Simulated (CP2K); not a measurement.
# SiH4O4 (orthosilicic acid) at AM1

What is the vertical ionisation energy of SiH4O4 (orthosilicic acid) at AM1? 

The results are computed with CP2K 2026.2.

4 further runs of the same task are left out: 4 set aside as unsound or not needed.

## (1) Starting point

SiH4O4: 9 atoms, total charge 0, spin state singlet. As SMILES, `O[Si](O)(O)O`. The coordinates come from a PBE0-D4/def2-TZVP relaxation. This is one conformer, not always the lowest.

Bond lengths: O1–Si2 1.631 Å, Si2–O3 1.631 Å, Si2–O4 1.631 Å, Si2–O5 1.631 Å, O1–H6 0.958 Å, O3–H7 0.958 Å, O4–H8 0.958 Å, O5–H9 0.958 Å. Angles: O1–Si2–O3 106.4°, O1–Si2–O4 115.8°, O1–Si2–O5 106.4°, O3–Si2–O4 106.4°, O3–Si2–O5 115.8°, O4–Si2–O5 106.4°, Si2–O1–H6 116.6°, Si2–O3–H7 116.6°, Si2–O4–H8 116.6°, Si2–O5–H9 116.6°.

## (2) The energy at AM1

job.inp

```
&global
    project_name job
    run_type ENERGY
    print_level MEDIUM
&end global

&force_eval
    method QS
    &dft
        charge 0
        multiplicity 1
        &qs
            method AM1
            eps_default 1.0E-10
            &se
                &coulomb
                    cutoff [angstrom] 50
                    rc_range [angstrom] 0
                &end coulomb
                &exchange
                    cutoff [angstrom] 50
                    rc_range [angstrom] 0
                &end exchange
            &end se
        &end qs
        ! isolated system
        &poisson
            periodic NONE
            poisson_solver ANALYTIC
        &end poisson
        &scf
            scf_guess ATOMIC
            eps_scf 1.0E-07
            max_scf 50
            &ot ON
                minimizer DIIS
                preconditioner FULL_ALL
            &end ot
            &outer_scf
                eps_scf 1.0E-07
                max_scf 5
            &end outer_scf
        &end scf
        ! extra output
        &print
            &moments
                periodic F
                reference COM
                max_moment 1
            &end moments
            &mo_cubes
                nlumo 3
                nhomo -1
                write_cube F
            &end mo_cubes
            &hirshfeld OFF
            &end hirshfeld
        &end print
    &end dft
    &subsys
        ! box in angstrom
        &cell
            abc [angstrom] 11.2 11.4 11.6
            periodic NONE
        &end cell
        &coord
            O     -0.969050     0.776350    -1.057560
            Si     0.000010     0.000030    -0.000040
            O      1.527610     0.433680    -0.372150
            O     -0.043140    -1.629280    -0.059900
            O     -0.515400     0.419370     1.489460
            H     -0.639460     0.869750    -1.952330
            H      2.226280    -0.135170    -0.046190
            H     -0.768040    -2.056130     0.398680
            H     -0.818790     1.321420     1.600040
        &end coord
        &topology
            &center_coordinates
            &end center_coordinates
        &end topology
    &end subsys
&end force_eval
```

Run with:

```sh
$ OMP_NUM_THREADS=1 cp2k.psmp job.inp > job.out
```

Log:

```text
CP2K| version string:                                       CP2K version 2026.2
[...]
 GLOBAL| Method name                                                        CP2K
[...]
 GLOBAL| Run type                                                         ENERGY
[...]
                             - Atoms:                                          9
[...]
                             - Spherical basis functions:                     24
[...]
 Number of electrons:                                                         32
[...]
     1 OT DIIS     0.15E+00    0.0     0.44320030       -46.7580006308 -4.68E+01
[...]
     5 OT DIIS     0.15E+00    0.0     0.00000007       -52.3732154540 -1.67E-11
  *** SCF run converged in     5 steps ***
  Core-core repulsion energy [eV]:                           2514.42776386049445
  Core Hamiltonian energy [eV]:                             -2448.00650563273166
  Two-electron integral energy [eV]:                        -2983.13785549557724
  Electronic energy [eV]:                                   -3939.57543338052074
  Total energy [eV]:                                        -1425.14766952002560
  Atomic reference energy [eV]:                              1413.05408032546075
  Heat of formation [kcal/mol]:                              -278.88481417658966
[...]
 SE_DIPOLE| Moment [Debye]          0.00002761       0.00035058      -0.00052684
 SE_DIPOLE| Derivative [a.u.]       0.00000000       0.00000000       0.00000000
 *** WARNING in qs_scf_post_se.F:140 :: Printing of MO cube files not ***
 *** implemented for Semi-Empirical method.                           ***
 ENERGY| Total FORCE_EVAL ( QS ) energy [hartree]            -52.373215453967120
[...]
```

Wall time 0.68 s (1 thread of Arm Neoverse V1, shared host).

## (3) The doublet cation, same level

molecule.inp

```
&FORCE_EVAL
  METHOD QUICKSTEP
  &DFT
    CHARGE 1
    MULTIPLICITY 2
    UKS T
    ! Quickstep
    &QS
      METHOD AM1
      EPS_DEFAULT 1.0E-10
      &SE
        &COULOMB
          CUTOFF [angstrom] 50
          RC_RANGE [angstrom] 0
        &END COULOMB
        &EXCHANGE
          CUTOFF [angstrom] 50
          RC_RANGE [angstrom] 0
        &END EXCHANGE
      &END SE
    &END QS
    &POISSON
      PERIODIC NONE
      POISSON_SOLVER ANALYTIC
    &END POISSON
    ! SCF settings
    &SCF
      SCF_GUESS ATOMIC
      EPS_SCF 1.0E-07
      MAX_SCF 50
      &OT ON
        MINIMIZER DIIS
        PRECONDITIONER FULL_ALL
      &END OT
      &OUTER_SCF
        EPS_SCF 1.0E-07
        MAX_SCF 5
      &END OUTER_SCF
    &END SCF
    &PRINT
      &MOMENTS
        PERIODIC F
        REFERENCE COM
        MAX_MOMENT 1
      &END MOMENTS
      &MO_CUBES
        NLUMO 3
        NHOMO -1
        WRITE_CUBE F
      &END MO_CUBES
      &HIRSHFELD OFF
      &END HIRSHFELD
    &END PRINT
  &END DFT
  ! atoms, cell and kinds
  &SUBSYS
    ! box in angstrom
    &CELL
      ABC [angstrom] 11.2 11.4 11.6
      PERIODIC NONE
    &END CELL
    &COORD
      O     -0.969050     0.776350    -1.057560
      Si     0.000010     0.000030    -0.000040
      O      1.527610     0.433680    -0.372150
      O     -0.043140    -1.629280    -0.059900
      O     -0.515400     0.419370     1.489460
      H     -0.639460     0.869750    -1.952330
      H      2.226280    -0.135170    -0.046190
      H     -0.768040    -2.056130     0.398680
      H     -0.818790     1.321420     1.600040
    &END COORD
    &TOPOLOGY
      &CENTER_COORDINATES
      &END CENTER_COORDINATES
    &END TOPOLOGY
  &END SUBSYS
&END FORCE_EVAL

&GLOBAL
  PROJECT molecule
  RUN_TYPE ENERGY
  PRINT_LEVEL MEDIUM
&END GLOBAL
```

Run with:

```sh
$ OMP_NUM_THREADS=1 cp2k.psmp -i molecule.inp -o molecule.out
```

Log:

```text
CP2K| version string:                                       CP2K version 2026.2
[...]
 GLOBAL| Method name                                                        CP2K
[...]
 GLOBAL| Run type                                                         ENERGY
[...]
                             - Atoms:                                          9
[...]
                             - Spherical basis functions:                     24
[...]
 Number of electrons:                                                         16
[...]
     1 OT DIIS     0.15E+00    0.0     0.21552138       -46.4350026261 -4.64E+01
[...]
    21 OT DIIS     0.15E+00    0.0     0.00000009       -51.9414210736 -1.51E-11
  *** SCF run converged in    21 steps ***
  Core-core repulsion energy [eV]:                           2514.42776386049445
  Core Hamiltonian energy [eV]:                             -2382.50623586460188
  Two-electron integral energy [eV]:                        -3090.63894977174596
  Electronic energy [eV]:                                   -3927.82571075047463
  Total energy [eV]:                                        -1413.39794688998018
  Atomic reference energy [eV]:                              1413.05408032546075
  Heat of formation [kcal/mol]:                                -7.92975198716465
[...]
 SE_DIPOLE| Moment [Debye]         -4.37626872      -1.26438548       0.63676684
 SE_DIPOLE| Derivative [a.u.]       0.00000000       0.00000000       0.00000000
 *** WARNING in qs_scf_post_se.F:140 :: Printing of MO cube files not ***
 *** implemented for Semi-Empirical method.                           ***
 ENERGY| Total FORCE_EVAL ( QS ) energy [hartree]            -51.941421073645138
[...]
```

Wall time 1.4 s (1 thread of Arm Neoverse V1, shared host).

## (4) Outcome

Level: AM1.

| quantity | value |
| --- | --- |
| singlet SiH4O4: total energy | -52.37322 Eh |
| singlet SiH4O4: dipole moment | 0.00 D |
| singlet SiH4O4: heat of formation | -278.9 kcal/mol |
| doublet cation: total energy | -51.94142 Eh |
| doublet cation: heat of formation | -7.9 kcal/mol |
| vertical ionisation energy (to the doublet cation) | 11.750 eV |

**Reading.** Removing an electron at fixed nuclei costs 11.75 eV (1134 kJ/mol).
